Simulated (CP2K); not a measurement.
**PM6 run of CH3NSn (SMILES N#[C][SnH3])**

What is the energy change on altering one bond length of CH3NSn at PM6? 

The results are computed with CP2K 2026.2.

8 further runs of the same task are left out: 2 that didn't finish, 6 set aside as unsound or not needed.

**1. The system as given**

The species is CH3NSn (6 atoms), meant as a singlet with charge 0. As SMILES, `N#[C][SnH3]`. The shape is that of a PBE0-D4/def2-TZVP optimisation.

Bond lengths: N1–C2 1.152 Å, C2–Sn3 2.112 Å, Sn3–H4 1.695 Å, Sn3–H5 1.695 Å, Sn3–H6 1.695 Å. Angles: N1–C2–Sn3 179.8°, C2–Sn3–H4 106.1°, C2–Sn3–H5 106.0°, C2–Sn3–H6 106.1°, H4–Sn3–H5 112.7°, H4–Sn3–H6 112.6°, H5–Sn3–H6 112.6°.

**2. The energy at PM6**

Contents of gas.inp:

```
&GLOBAL
  PROJECT_NAME gas
  RUN_TYPE ENERGY
  PRINT_LEVEL MEDIUM
&END GLOBAL
&FORCE_EVAL
  METHOD QUICKSTEP
  &DFT
    &QS
      METHOD PM6
      EPS_DEFAULT 1.0E-10
      &SE
        &COULOMB
          CUTOFF [angstrom] 50
          RC_RANGE [angstrom] 0
        &END COULOMB
        &EXCHANGE
          CUTOFF [angstrom] 50
          RC_RANGE [angstrom] 0
        &END EXCHANGE
      &END SE
    &END QS
    &POISSON
      PERIODIC NONE
      POISSON_SOLVER ANALYTIC
    &END POISSON
    &SCF
      SCF_GUESS ATOMIC
      EPS_SCF 1.0E-07
      MAX_SCF 30
      &OT
        MINIMIZER CG
        PRECONDITIONER FULL_ALL
      &END OT
      &OUTER_SCF
        EPS_SCF 1.0E-07
        MAX_SCF 8
      &END OUTER_SCF
    &END SCF
    &PRINT
      &MOMENTS
        PERIODIC F
        REFERENCE COM
        MAX_MOMENT 1
      &END MOMENTS
      &MO_CUBES
        NLUMO 1
        NHOMO -1
        WRITE_CUBE F
      &END MO_CUBES
      &HIRSHFELD OFF
      &END HIRSHFELD
    &END PRINT
  &END DFT
  &SUBSYS
    &CELL
      ABC 13.9 12.8 13
      PERIODIC NONE
    &END CELL
    &COORD
      N      2.057000    -0.924700     1.310700
      C      1.149600    -0.518100     0.728500
      Sn    -0.513900     0.221600    -0.342800
      H     -0.145000     1.830100    -0.731400
      H     -0.663700    -0.763700    -1.714300
      H     -1.841900     0.090700     0.703000
    &END COORD
    &TOPOLOGY
      &CENTER_COORDINATES
      &END CENTER_COORDINATES
    &END TOPOLOGY
  &END SUBSYS
&END FORCE_EVAL
```

Launch:

```console
$ OMP_NUM_THREADS=1 cp2k.psmp gas.inp > gas.out
```

The program printed:

```text
CP2K| version string:                                       CP2K version 2026.2
[...]
 GLOBAL| Method name                                                        CP2K
[...]
 GLOBAL| Run type                                                         ENERGY
[...]
                             - Atoms:                                          6
[...]
                             - Spherical basis functions:                     15
[...]
 Number of electrons:                                                         16
[...]
     1 OT CG       0.15E+00    0.0     0.42020317       -12.2113776954 -1.22E+01
[...]
     3 OT CG       0.39E+00    0.0     0.00000010       -15.2307111343 -6.78E-12
  *** SCF run converged in     3 steps ***
  Core-core repulsion energy [eV]:                            576.48571729256673
  Core Hamiltonian energy [eV]:                              -642.64405271194687
  Two-electron integral energy [eV]:                         -696.58078332857065
  Electronic energy [eV]:                                    -990.93444437623214
  Total energy [eV]:                                         -414.44872708366557
  Atomic reference energy [eV]:                               417.45290379539432
  Heat of formation [kcal/mol]:                                69.27796624517902
[...]
 SE_DIPOLE| Moment [Debye]          3.69623821      -1.64776680       2.37772277
 SE_DIPOLE| Derivative [a.u.]       0.00000000       0.00000000       0.00000000
 *** WARNING in qs_scf_post_se.F:140 :: Printing of MO cube files not ***
 *** implemented for Semi-Empirical method.                           ***
 ENERGY| Total FORCE_EVAL ( QS ) energy [hartree]            -15.230711134296410
[...]
```

It took 1.2 s on 1 thread of Intel Xeon 6975P-C (Granite Rapids), shared host; peak memory 0.19 GiB.

**3. The distorted shape**

Contents of mol.inp:

```
&GLOBAL
   PROJECT mol
   RUN_TYPE ENERGY
   PRINT_LEVEL MEDIUM
&END GLOBAL

&FORCE_EVAL
   METHOD Quickstep
   &DFT
      ! Quickstep
      &QS
         METHOD PM6
         EPS_DEFAULT 1.0E-10
         &SE
            &COULOMB
               CUTOFF [angstrom] 50
               RC_RANGE [angstrom] 0
            &END COULOMB
            &EXCHANGE
               CUTOFF [angstrom] 50
               RC_RANGE [angstrom] 0
            &END EXCHANGE
         &END SE
      &END QS
      ! cluster boundary conditions
      &POISSON
         PERIODIC NONE
         POISSON_SOLVER ANALYTIC
      &END POISSON
      ! self-consistent field
      &SCF
         SCF_GUESS ATOMIC
         EPS_SCF 1.0E-07
         MAX_SCF 30
         &OT
            MINIMIZER CG
            PRECONDITIONER FULL_ALL
         &END OT
         &OUTER_SCF
            EPS_SCF 1.0E-07
            MAX_SCF 8
         &END OUTER_SCF
      &END SCF
      ! extra output
      &PRINT
         &MOMENTS
            PERIODIC F
            REFERENCE COM
            MAX_MOMENT 1
         &END MOMENTS
         &MO_CUBES
            NLUMO 1
            NHOMO -1
            WRITE_CUBE F
         &END MO_CUBES
         &HIRSHFELD OFF
         &END HIRSHFELD
      &END PRINT
   &END DFT
   ! atoms, cell and kinds
   &SUBSYS
      ! vacuum box
      &CELL
         ABC 14.9 13.2 13.7
         PERIODIC NONE
      &END CELL
      &COORD
         N      3.055117    -1.368527     1.953491
         C      2.147717    -0.961927     1.371291
         Sn    -0.513900     0.221600    -0.342800
         H     -0.145000     1.830100    -0.731400
         H     -0.663700    -0.763700    -1.714300
         H     -1.841900     0.090700     0.703000
      &END COORD
      &TOPOLOGY
         &CENTER_COORDINATES
         &END CENTER_COORDINATES
      &END TOPOLOGY
   &END SUBSYS
&END FORCE_EVAL
```

Launch:

```console
$ OMP_NUM_THREADS=1 cp2k.psmp mol.inp > mol.out
```

The program printed:

```text
CP2K| version string:                                       CP2K version 2026.2
[...]
 GLOBAL| Method name                                                        CP2K
[...]
 GLOBAL| Run type                                                         ENERGY
[...]
                             - Atoms:                                          6
[...]
                             - Spherical basis functions:                     15
[...]
 Number of electrons:                                                         16
[...]
     1 OT CG       0.15E+00    0.0     0.42551379       -12.2601714588 -1.23E+01
[...]
     6 OT CG       0.36E+00    0.0     0.00000009       -15.0904000996 -3.46E-12
  *** SCF run converged in     6 steps ***
  Core-core repulsion energy [eV]:                            500.75820844991620
  Core Hamiltonian energy [eV]:                              -644.39152048119433
  Two-electron integral energy [eV]:                         -533.99471525825857
  Electronic energy [eV]:                                    -911.38887811032373
  Total energy [eV]:                                         -410.63066966040736
  Atomic reference energy [eV]:                               417.45290379539432
  Heat of formation [kcal/mol]:                               157.32446905506904
[...]
 SE_DIPOLE| Moment [Debye]          9.40452580      -4.18720072       6.05311883
 SE_DIPOLE| Derivative [a.u.]       0.00000000       0.00000000       0.00000000
 *** WARNING in qs_scf_post_se.F:140 :: Printing of MO cube files not ***
 *** implemented for Semi-Empirical method.                           ***
 ENERGY| Total FORCE_EVAL ( QS ) energy [hartree]            -15.090400099643233
[...]
```

Wall time 1.3 s (1 thread of Intel Xeon 6975P-C (Granite Rapids), shared host); peak memory 0.18 GiB.

**4. What came out**

Level: PM6.

| quantity | value |
| --- | --- |
| first shape: total energy | -15.23071 Eh |
| first shape: dipole moment | 4.69 D |
| first shape: heat of formation | 69.3 kcal/mol |
| distorted shape: total energy | -15.09040 Eh |
| distorted shape: dipole moment | 11.94 D |
| distorted shape: heat of formation | 157.3 kcal/mol |
| energy change with the C2–Sn3 bond stretched from 2.112 to 3.380 Å | 3.818 eV |

In words: One bond (distorted shape) is far stretched, which a spin-restricted single reference describes badly. With the C2–Sn3 bond stretched from 2.112 to 3.380 Å the energy rises by 3.82 eV (88 kcal/mol). The first shape isn't relaxed at this level, so the change isn't measured from a minimum. A restricted reference can't describe the breaking bond well at this length.
